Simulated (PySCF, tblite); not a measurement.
**C7H10BBr: geometry, infrared bands and NMR shifts**

Wanted: the infrared bands and NMR shifts of C7H10BBr (`C#CC1CCB(Br)CC1`), by calculation.

Computed with tblite 0.8.0 and PySCF 2.14.0, with density-fitted response routines of our own, on a single molecule in the gas phase. Atoms are numbered from 0 throughout.

## (1) The molecule as given

19 atoms, charge 0, multiplicity 1; geometry from: force field or distance geometry start.

Bonds of the start (Å): C0–C1 1.22, C1–C2 1.47, C2–C3 1.49, C3–C4 1.48, C4–B5 1.58, B5–Br6 1.99, B5–C7 1.59, C7–C8 1.51, C8–C2 1.48, C0–H9 1.06, C2–H10 1.13, C3–H11 1.10, C3–H12 1.13, C4–H13 1.11, C4–H14 1.12, C7–H15 1.09, C7–H16 1.12, C8–H17 1.11, C8–H18 1.12.

## (2) Relaxing the molecule with GFN2-xTB

The job: settings as JSON, then the geometry in Å.

```
{"job": {"kind": "relax", "xc": "GFN2-xTB", "basis": "xTB"}, "charge": 0, "multiplicity": 1}
C      3.280300    -0.825900    -0.305500
C      2.086200    -0.630500    -0.477300
C      0.653500    -0.397200    -0.681600
C      0.460500     1.082400    -0.678700
C     -0.760400     1.602000    -0.012500
B     -1.898900     0.514000    -0.167900
Br    -3.742500     1.159400    -0.530600
C     -1.538200    -0.894500     0.466700
C     -0.063300    -1.184000     0.344400
H      4.310300    -1.002200    -0.155900
H      0.461200    -0.761600    -1.732800
H      0.494500     1.447400    -1.718800
H      1.332900     1.505200    -0.090500
H     -1.066400     2.598200    -0.381800
H     -0.527300     1.696000     1.083400
H     -2.192400    -1.693300     0.114600
H     -1.743500    -0.795700     1.566900
H      0.447400    -1.152300     1.326100
H     -0.003800    -2.258300     0.039400
```

Launch:

```
$ OMP_NUM_THREADS=1 python probes_run.py task.json out
```

One launch serves the whole session: the jobs run in the order shown.

Standard output:

```text
step      E/eV     max force
  0    -689.55880    2.823
  1    -689.74567    7.747
  2    -689.87186    3.720
  3    -690.04086    1.134
  4    -690.08087    0.561
  5    -690.11984    0.737
  6    -690.13750    0.438
  7    -690.15150    0.253
  8    -690.15850    0.238
  9    -690.16671    0.249
 10    -690.17410    0.279
 11    -690.18113    0.235
 12    -690.18745    0.208
 13    -690.19403    0.286
 14    -690.20223    0.342
 15    -690.21262    0.314
 16    -690.22232    0.265
 17    -690.23056    0.202
 18    -690.23966    0.258
 19    -690.25032    0.313
 20    -690.26115    0.266
 21    -690.27130    0.266
 22    -690.28035    0.227
 23    -690.28932    0.257
 24    -690.29949    0.233
 25    -690.30887    0.188
 26    -690.31516    0.164
 27    -690.31807    0.231
 28    -690.32268    0.142
 29    -690.32740    0.125
 30    -690.33390    0.131
 31    -690.33915    0.172
 32    -690.34483    0.180
 33    -690.34957    0.128
 34    -690.35375    0.154
 35    -690.35727    0.152
 36    -690.36042    0.121
 37    -690.36331    0.138
 38    -690.36600    0.136
 39    -690.36829    0.134
 40    -690.37014    0.139
 41    -690.37165    0.087
 42    -690.37284    0.078
 43    -690.37360    0.055
 44    -690.37404    0.049
 45    -690.37437    0.044
 46    -690.37472    0.048
 47    -690.37505    0.047
 48    -690.37530    0.038
 49    -690.37546    0.032
 50    -690.37559    0.029
 51    -690.37574    0.037
 52    -690.37590    0.038
 53    -690.37605    0.034
 54    -690.37619    0.030
 55    -690.37635    0.033
 56    -690.37652    0.031
 57    -690.37665    0.025
 58    -690.37676    0.023
 59    -690.37689    0.028
 60    -690.37706    0.035
 61    -690.37726    0.040
 62    -690.37744    0.032
 63    -690.37756    0.031
 64    -690.37768    0.033
 65    -690.37783    0.051
 66    -690.37805    0.066
 67    -690.37830    0.057
 68    -690.37851    0.028
 69    -690.37869    0.033
 70    -690.37889    0.049
 71    -690.37923    0.084
 72    -690.37977    0.102
 73    -690.38049    0.081
 74    -690.38139    0.092
 75    -690.38270    0.111
 76    -690.38476    0.190
 77    -690.38757    0.252
 78    -690.38111    0.503
 79    -690.38941    0.400
 80    -690.38632    0.260
 81    -690.39688    0.098
 82    -690.40004    0.196
 83    -690.40218    0.281
 84    -690.40667    0.240
 85    -690.41497    0.306
 86    -690.42260    0.394
 87    -690.42741    0.455
 88    -690.42390    0.747
 89    -690.43783    0.334
 90    -690.44140    0.513
 91    -690.45014    0.162
 92    -690.45489    0.169
 93    -690.46271    0.197
 94    -690.47013    0.407
 95    -690.47323    0.208
 96    -690.47593    0.150
 97    -690.48081    0.160
 98    -690.48274    0.162
 99    -690.48394    0.061
100    -690.48458    0.065
101    -690.48512    0.060
102    -690.48585    0.044
103    -690.48620    0.037
104    -690.48639    0.028
105    -690.48655    0.033
106    -690.48674    0.037
107    -690.48696    0.043
108    -690.48721    0.036
109    -690.48749    0.040
110    -690.48780    0.047
111    -690.48808    0.046
112    -690.48860    0.070
113    -690.48926    0.081
114    -690.49007    0.106
115    -690.49084    0.111
116    -690.49154    0.084
117    -690.49225    0.064
118    -690.49317    0.074
119    -690.49409    0.066
120    -690.49470    0.058
121    -690.49504    0.045
122    -690.49532    0.040
123    -690.49560    0.043
124    -690.49582    0.039
125    -690.49593    0.021
126    -690.49598    0.017
127    -690.49604    0.023
128    -690.49612    0.040
129    -690.49624    0.047
130    -690.49637    0.045
131    -690.49653    0.031
132    -690.49670    0.030
133    -690.49685    0.034
134    -690.49697    0.029
135    -690.49711    0.031
136    -690.49728    0.034
137    -690.49749    0.037
138    -690.49770    0.033
139    -690.49786    0.027
140    -690.49802    0.026
141    -690.49817    0.029
142    -690.49830    0.028
143    -690.49841    0.023
144    -690.49850    0.020
145    -690.49861    0.027
146    -690.49872    0.026
147    -690.49877    0.014
148    -690.49879    0.007
```

Hardware: 1 thread of Arm Neoverse N1, shared host.

The steps of the relaxation: (not every step is listed)

| step | energy from step 0 (eV) | largest force (eV/Å) |
| --- | --- | --- |
| 0 | 0.0000 | 2.8225 |
| 1 | -0.1869 | 7.7473 |
| 2 | -0.3131 | 3.7201 |
| 3 | -0.4821 | 1.1344 |
| 4 | -0.5221 | 0.5607 |
| 5 | -0.5610 | 0.7374 |
| 6 | -0.5787 | 0.4379 |
| 7 | -0.5927 | 0.2533 |
| 8 | -0.5997 | 0.2377 |
| 21 | -0.7125 | 0.2659 |
| 34 | -0.7949 | 0.1536 |
| 47 | -0.8162 | 0.0469 |
| 60 | -0.8183 | 0.0348 |
| 73 | -0.8217 | 0.0815 |
| 86 | -0.8638 | 0.3939 |
| 99 | -0.9251 | 0.0605 |
| 112 | -0.9298 | 0.0702 |
| 125 | -0.9371 | 0.0212 |
| 138 | -0.9389 | 0.0335 |
| 143 | -0.9396 | 0.0234 |
| 144 | -0.9397 | 0.0204 |
| 145 | -0.9398 | 0.0267 |
| 146 | -0.9399 | 0.0257 |
| 147 | -0.9400 | 0.0141 |
| 148 | -0.9400 | 0.0073 |

Distances of close pairs at the start and the end, largest changes first:

| bond | before (Å) | after (Å) | change (Å) |
| --- | --- | --- | --- |
| B5–Br6 | 1.987 | 1.884 | -0.103 |
| C2–C8 | 1.478 | 1.535 | +0.057 |
| C3–C4 | 1.485 | 1.535 | +0.050 |
| C2–C3 | 1.492 | 1.535 | +0.043 |
| C3–H12 | 1.134 | 1.093 | -0.041 |
| C2–H10 | 1.129 | 1.098 | -0.031 |
| C4–H14 | 1.124 | 1.094 | -0.030 |
| C7–H16 | 1.124 | 1.094 | -0.029 |

The end geometry stands in the next job.

## (3) Harmonic vibrations with GFN2-xTB

The job: settings as JSON, then the geometry in Å.

```
{"job": {"kind": "ir", "xc": "GFN2-xTB", "basis": "xTB"}, "charge": 0, "multiplicity": 1}
C      3.289867    -1.003319    -0.608785
C      2.130976    -0.706035    -0.610921
C      0.727251    -0.336214    -0.588829
C      0.584791     1.157821    -0.266657
C     -0.875758     1.616691    -0.372261
B     -1.913035     0.601195     0.241409
Br    -3.663711     1.174515     0.635299
C     -1.532331    -0.919571     0.402210
C     -0.021515    -1.183796     0.448937
H      4.304378    -1.269356    -0.614635
H      0.303758    -0.530515    -1.582865
H      1.213792     1.738436    -0.945258
H      0.950485     1.331888     0.748425
H     -1.127554     1.726157    -1.436478
H     -0.967811     2.624622     0.043786
H     -1.949535    -1.445516    -0.467943
H     -2.008109    -1.389130     1.268552
H      0.361440    -0.936589     1.442016
H      0.182817    -2.242034     0.271703
```

Standard output:

```text
mode    cm-1     km/mol
  1      37.2      3.70
  2     110.8      1.23
  3     134.3      2.35
  4     163.0      0.71
  5     210.3      5.31
  6     215.8      0.24
  7     291.9      1.32
  8     312.0      5.26
  9     400.8      0.21
 10     451.1      4.29
 11     460.6      1.55
 12     489.7      1.51
 13     644.6     25.07
 14     650.2      0.06
 15     658.0     14.17
 16     665.6     16.54
 17     800.0     60.21
 18     882.5      1.36
 19     885.3     56.06
 20     924.8     61.59
 21     988.6     41.49
 22     991.8     20.79
 23    1055.7      9.93
 24    1056.2      1.84
 25    1081.6     11.67
 26    1118.4     17.07
 27    1144.6     84.27
 28    1171.2      3.48
 29    1202.1      0.17
 30    1236.0     15.58
 31    1261.6      0.09
 32    1269.5      1.17
 33    1302.7     19.82
 34    1313.8     37.47
 35    1338.5      6.45
 36    1358.4      0.32
 37    1455.2     15.99
 38    1456.2      1.85
 39    1492.6      1.70
 40    1504.5      1.80
 41    2293.8     17.05
 42    2896.4      1.89
 43    2896.7      2.41
 44    2899.9     69.62
 45    2957.7     64.70
 46    2958.2     35.11
 47    2965.3     22.47
 48    2970.1     68.36
 49    2983.4     42.90
 50    2984.6     41.83
 51    3397.9      3.20
```

The strongest bands and the atoms that carry them (share of the mass-weighted mode):

| cm⁻¹ | km/mol | atoms |
| --- | --- | --- |
| 800 | 60.2 | C4 16 %, C7 16 %, B5 12 %, H14 11 % |
| 885 | 56.1 | B5 47 % |
| 925 | 61.6 | B5 25 %, C3 21 %, C8 21 % |
| 1145 | 84.3 | B5 37 %, C7 13 %, C4 13 % |
| 2900 | 69.6 | H10 56 %, H15 18 %, H13 16 % |
| 2958 | 64.7 | H14 85 % |
| 2970 | 68.4 | H18 35 %, H17 27 %, H11 17 %, H12 11 % |
| 2983 | 42.9 | H11 48 %, H12 46 % |

## (4) NMR shieldings: PBE0/pcSseg-1

The job, as its differences from that of step 3:

```diff
@@ -1,2 +1,2 @@
-{"job": {"kind": "ir", "xc": "GFN2-xTB", "basis": "xTB"}, "charge": 0, "multiplicity": 1}
+{"job": {"kind": "nmr", "xc": "PBE0", "basis": "pcSseg-1"}, "charge": 0, "multiplicity": 1}
 C      3.289867    -1.003319    -0.608785
```

Method: GIAO PBE0/pcSseg-1 NMR shielding, non-relativistic, gas phase.

Standard output:

```text
coarse grid: 73496 points
cycle   1  E = -2870.7099604355  dE = -1.169e-02  |g| = 8.249e-01  |ddm| = 4.251e+00
cycle   2  E = -2870.7180245777  dE = -8.064e-03  |g| = 5.685e-01  |ddm| = 1.086e+00
cycle   3  E = -2870.7716781286  dE = -5.365e-02  |g| = 1.492e-01  |ddm| = 6.019e-01
cycle   4  E = -2870.7767029710  dE = -5.025e-03  |g| = 4.228e-02  |ddm| = 1.987e-01
cycle   5  E = -2870.7771855447  dE = -4.826e-04  |g| = 9.638e-03  |ddm| = 5.655e-02
cycle   6  E = -2870.7772028362  dE = -1.729e-05  |g| = 4.887e-03  |ddm| = 1.033e-02
cycle   7  E = -2870.7772083442  dE = -5.508e-06  |g| = 1.276e-03  |ddm| = 4.529e-03
final grid: 156464 points
cycle   8  E = -2870.7771806032  dE =  1.144e-06  |g| = 2.535e-03  |ddm| = 4.154e-03
cycle   9  E = -2870.7771746978  dE =  5.905e-06  |g| = 5.493e-03  |ddm| = 5.806e-03
cycle  10  E = -2870.7771821873  dE = -7.489e-06  |g| = 2.872e-04  |ddm| = 3.987e-03
cycle  11  E = -2870.7771822083  dE = -2.100e-08  |g| = 1.892e-05  |ddm| = 2.587e-04
cycle  12  E = -2870.7771822084  dE = -1.000e-10  |g| = 8.127e-06  |ddm| = 3.399e-05
converged SCF energy = -2870.7771822084

GIAO shielding tensors (ppm)
atom      isotropic    diamagn.    paramagn.     s11        s22        s33       span
  0 C      111.546     259.156    -147.609     41.647     45.689    247.303    205.656
  1 C       93.589     255.450    -161.861    -15.400     -3.519    299.685    315.085
  2 C      155.450     247.344     -91.894    149.880    150.340    166.130     16.250
  3 C      151.083     246.031     -94.948    138.293    144.871    170.083     31.790
  4 C      154.228     249.843     -95.615    137.860    154.597    170.227     32.367
  5 B       14.964     184.633    -169.668    -53.409     -2.820    101.122    154.531
  6 Br    2126.500    3123.037    -996.537   1498.425   2237.521   2643.553   1145.128
  7 C      154.190     249.863     -95.673    137.757    154.594    170.219     32.462
  8 C      151.157     246.097     -94.941    138.411    144.951    170.109     31.699
  9 H       30.185      34.592      -4.407     24.930     24.988     40.637     15.707
 10 H       29.541      29.936      -0.394     25.452     29.538     33.634      8.182
 11 H       29.450      29.953      -0.503     23.808     29.531     35.011     11.203
 12 H       30.141      30.656      -0.515     26.311     29.881     34.230      7.919
 13 H       30.267      28.540       1.727     25.120     30.684     34.999      9.879
 14 H       29.659      28.341       1.318     24.014     30.534     34.428     10.414
 15 H       30.273      28.612       1.661     25.132     30.688     35.000      9.867
 16 H       29.659      28.430       1.228     24.017     30.533     34.426     10.409
 17 H       30.146      30.709      -0.563     26.319     29.885     34.234      7.914
 18 H       29.452      30.034      -0.582     23.806     29.530     35.021     11.215
```

It took 85 s on 1 thread of Arm Neoverse N1, shared host; peak memory 0.96 GiB.

Shifts follow as δ = σ(reference) − σ, with reference shieldings (ppm) from runs at the same level and on the same kind of geometry: 1H TMS 31.72, 13C TMS 186.9, 11B BF3·OEt2 100.1, 79Br HBr 2622. The references are single molecules in the gas phase. Atoms listed in one row are averaged.

| atoms | environment | σ (ppm) | δ (ppm) | δ scaled to CDCl3 |
| --- | --- | --- | --- | --- |
| C1 | alkyne carbon | 93.6 | 93.3 | 89.2 |
| C0 | terminal alkyne carbon | 111.5 | 75.4 | 71.7 |
| C3, C8 | sp3 CH2 in a ring | 151.1 | 35.8 | 33.0 |
| C4, C7 | sp3 CH2 bonded to B | 154.2 | 32.7 | 30.0 |
| C2 | propargylic sp3 CH | 155.4 | 31.5 | 28.8 |
| H11, H18 | hydrogen on an sp3 CH2 in a ring | 29.45 | 2.27 | 2.24 |
| H10 | hydrogen on a propargylic sp3 CH | 29.54 | 2.18 | 2.16 |
| H14, H16 | hydrogen on an sp3 CH2 bonded to B | 29.66 | 2.06 | 2.05 |
| H12, H17 | hydrogen on an sp3 CH2 in a ring | 30.14 | 1.57 | 1.59 |
| H9 | hydrogen on a terminal alkyne carbon | 30.18 | 1.53 | 1.55 |
| H13, H15 | hydrogen on an sp3 CH2 bonded to B | 30.27 | 1.45 | 1.47 |
| B5 | boron bonded to 2 C, Br, in a 6-membered ring | 15.0 | 85.1 | – |
| Br6 | bromine bonded to B | 2126 | 496 | – |

The scaled column applies a straight-line fit of computed shieldings to shifts measured in CDCl3, with any fitted terms for Cl, Br or S neighbours (root-mean-square error 0.16 ppm for H, 1.9 ppm for C).

The run also stored atomic charges by several schemes (e):

| atoms | Mulliken | IAO | Hirshfeld | ESP fit |
| --- | --- | --- | --- | --- |
| C0 | -0.45 | -0.26 | -0.13 | -0.29 |
| C1 | 0.38 | -0.02 | -0.03 | -0.40 |
| C2 | -0.35 | -0.12 | -0.01 | 0.52 |
| C3, C8 | -0.14 | -0.24 | -0.06 | -0.06 |
| C4, C7 | -0.43 | -0.41 | -0.15 | -0.15 |
| B5 | 0.55 | 0.18 | 0.18 | 0.16 |
| Br6 | -0.26 | -0.02 | -0.05 | -0.14 |

Mayer bond orders: C0–C1 2.46, C1–C2 1.06, C2–C3 0.99, C3–C4 1.04, C4–B5 1.00, B5–Br6 1.10, B5–C7 1.00, C7–C8 1.04, C8–C2 0.99.

Ring of atoms C2, C3, C4, B5, C7, C8: NICS(0) 0.7, NICS(1) -1.6, NICS(1)zz 3.3 ppm (means of both faces).

## (5) What came out

| quantity | value |
| --- | --- |
| strongest single infrared mode (GFN2-xTB) | 1145 cm⁻¹, 84 km/mol |
| zero-point energy (GFN2-xTB) | 94.9 kcal/mol |
| 13C shifts against TMS (PBE0/pcSseg-1, means over atoms taken as alike) | 93.3, 75.4, 35.8, 32.7, 31.5 ppm |
| 1H shifts against TMS (PBE0/pcSseg-1, means over atoms taken as alike) | 2.27, 2.18, 2.06, 1.57, 1.53, 1.45 ppm |
| 11B shifts against BF3·OEt2 (PBE0/pcSseg-1) | 85.1 ppm |
| 79Br shifts against HBr (PBE0/pcSseg-1) | 496 ppm |

**Reading.** Relaxing lowered the energy by 0.940 eV in 148 steps; the close pair that moved most is B5–Br6, from 1.987 to 1.884 Å. All 51 modes are real, so the xTB geometry is a minimum. The strongest single mode, at 1145 cm⁻¹, has its largest shares on B5, C7 and C4 (the list is cut at 3 atoms). GFN2-xTB is a fitted tight-binding method: band positions and strengths are rough. Its intensities can rank the bands wrongly. At PBE0/pcSseg-1: Shielding is most anisotropic at Br6 (span 1145 ppm, paramagnetic term -997 ppm). Spin-orbit coupling is left out, which matters for shieldings and couplings at and beside the heavy atoms.
